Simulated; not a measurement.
# CH6AlBSSi: vertical energies of changing the electron count

What does it cost to change the electron count of CH6AlBSSi? A script is to give vertical energies of changing the electron count; the system is CH6AlBSSi. SMILES: [BH2][Al]1[CH2][SiH2][S]1.

Program: an electronic-structure code, driven from Python. Level of theory: Hartree-Fock/def2-SVPD. These are calculated values, not measurements.

### Step 1. The structure

Bond lengths: B1–Al2 1.997 Å, Al2–C3 1.990 Å, C3–Si4 1.943 Å, Al2–S5 2.306 Å, Si4–S5 2.121 Å, B1–H6 1.208 Å, B1–H7 1.223 Å, C3–H8 1.120 Å, C3–H9 1.055 Å, Si4–H10 1.443 Å, Si4–H11 1.465 Å. Angles (14 of 19 angles, heavy atoms first): B1–Al2–C3 136.3°, B1–Al2–S5 136.8°, C3–Al2–S5 86.8°, Al2–C3–Si4 96.6°, C3–Si4–S5 93.4°, Al2–S5–Si4 83.0°, Al2–B1–H6 123.5°, Al2–B1–H7 121.4°, Al2–C3–H8 111.3°, Al2–C3–H9 114.7°, Si4–C3–H8 106.5°, Si4–C3–H9 113.5°, C3–Si4–H10 110.3°, C3–Si4–H11 106.6°.

The script holds or builds the structure itself.

### Step 2. Script

ch6albssi.py

```python
"""Removing and adding an electron on CH6AlBSSi at fixed geometry."""

import dft as az
from ase import Atoms


def energy(molecule, charge=0, unpaired=0):
    calc = (
        molecule.calculation()
        .basis(gaussian="def2-SVPD")
        .functional("HF")
    )
    if charge:
        calc = calc.charge(charge)
    if unpaired:
        calc = calc.spin("collinear", total=unpaired)
    return calc.run(threads=1).report["free_energy_ev"]


def main() -> None:
    atoms = Atoms(["B", "Al", "C", "Si", "S", "H", "H", "H", "H", "H", "H"], positions=[
        (-1.7482, 2.2298, -0.1498),
        (-0.346, 0.8091, -0.217),
        (-0.1267, -1.0315, 0.5067),
        (1.6614, -1.3349, -0.1907),
        (1.738, 0.5461, -1.1682),
        (-2.799, 2.1039, 0.4334),
        (-1.5992, 3.2999, -0.7227),
        (-0.0344, -1.0215, 1.623),
        (-0.8373, -1.7292, 0.1587),
        (2.6017, -1.4875, 0.8932),
        (1.555, -2.441, -1.146),
    ])
    molecule = az.Crystal.molecule_from_ase(atoms)

    # total-energy differences at one geometry
    parent = energy(molecule, 0, 0)
    cation = energy(molecule, 1, 1)
    print(f"E(N)   = {parent:.5f} eV")
    print(f"E(N-1) = {cation:.5f} eV  (1 unpaired)")
    print(f"vertical ionisation energy {cation - parent:.3f} eV")
    anion = energy(molecule, -1, 1)
    print(f"E(N+1) = {anion:.5f} eV  (1 unpaired)")
    print(f"vertical electron affinity {parent - anion:.3f} eV" + ("" if anion < parent else " (unbound in this basis)"))
    print(f"fundamental gap IP - EA = {cation + anion - 2 * parent:.3f} eV")


if __name__ == "__main__":
    main()
```

### Step 3. What the engine is handed

The engine receives this input (first run):

```yaml
crystal:
  periodic: [false, false, false]
  atoms:
    - { symbol: B, position_ang: [-1.7482, 2.2298, -0.1498] }
    - { symbol: Al, position_ang: [-0.346, 0.8091, -0.217] }
    - { symbol: C, position_ang: [-0.1267, -1.0315, 0.5067] }
    - { symbol: Si, position_ang: [1.6614, -1.3349, -0.1907] }
    - { symbol: S, position_ang: [1.738, 0.5461, -1.1682] }
    - { symbol: H, position_ang: [-2.799, 2.1039, 0.4334] }
    - { symbol: H, position_ang: [-1.5992, 3.2999, -0.7227] }
    - { symbol: H, position_ang: [-0.0344, -1.0215, 1.623] }
    - { symbol: H, position_ang: [-0.8373, -1.7292, 0.1587] }
    - { symbol: H, position_ang: [2.6017, -1.4875, 0.8932] }
    - { symbol: H, position_ang: [1.555, -2.441, -1.146] }
basis:
  gaussian:
    orbitals: def2-SVPD
hamiltonian:
  xc: hf
```

### Step 4. Launch

Launch:

```bash
python ch6albssi.py
```

What it wrote:

```text
E(N)   = -27051.17560 eV
E(N-1) = -27043.12293 eV  (1 unpaired)
vertical ionisation energy 8.053 eV
E(N+1) = -27052.19095 eV  (1 unpaired)
vertical electron affinity 1.015 eV
fundamental gap IP - EA = 7.037 eV
```

Wall time 71 s (1 thread of Arm Neoverse V2, shared host); peak memory 0.84 GiB.

### Step 5. Inputs of later runs

The engine's inputs for the other runs:

Run 2, against run 1:

```diff
@@ -19,0 +20,4 @@
+magnetization:
+  spin_polarized: true
+  initial_magnetization: 1.0
+total_charge: 1.0
```

Run 3, against run 1:

```diff
@@ -19,0 +20,4 @@
+magnetization:
+  spin_polarized: true
+  initial_magnetization: 1.0
+total_charge: -1.0
```

### Step 6. The runs side by side

From the records of these 3 runs:

```tsv
run	system	unpaired or total moment	energy (eV)	<S²>	SCF cycles	CPU time (s)
1	CH6AlBSSi	not set	-27051.1756	0.00	12	2.3
2	CH6AlBSSi, charge +1	1	-27043.1229	0.76	264	59
3	CH6AlBSSi, charge -1	1	-27052.1910	0.76	22	8.9
```

Totals carry meaning only in balanced differences at one level of theory.

### Step 7. Summary of results

| quantity | value |
| --- | --- |
| vertical ionisation energy | 8.053 eV |
| vertical electron affinity | 1.015 eV |
| runs compared | 3 |

What this shows: The ionisation energy is a difference of two total energies at the neutral geometry. The anion lies below the neutral molecule at this geometry. At this unrelaxed geometry removing an electron costs 8.05 eV and adding one releases 1.02 eV. Notes:
- The geometry is a force-field or estimated start, not a minimum of this method, and the basis set is short of its limit. All parts are taken at fixed geometry, without zero-point energy. At an unrelaxed start these energies can be a whole eV from those at the minimum, and a small affinity can change sign.
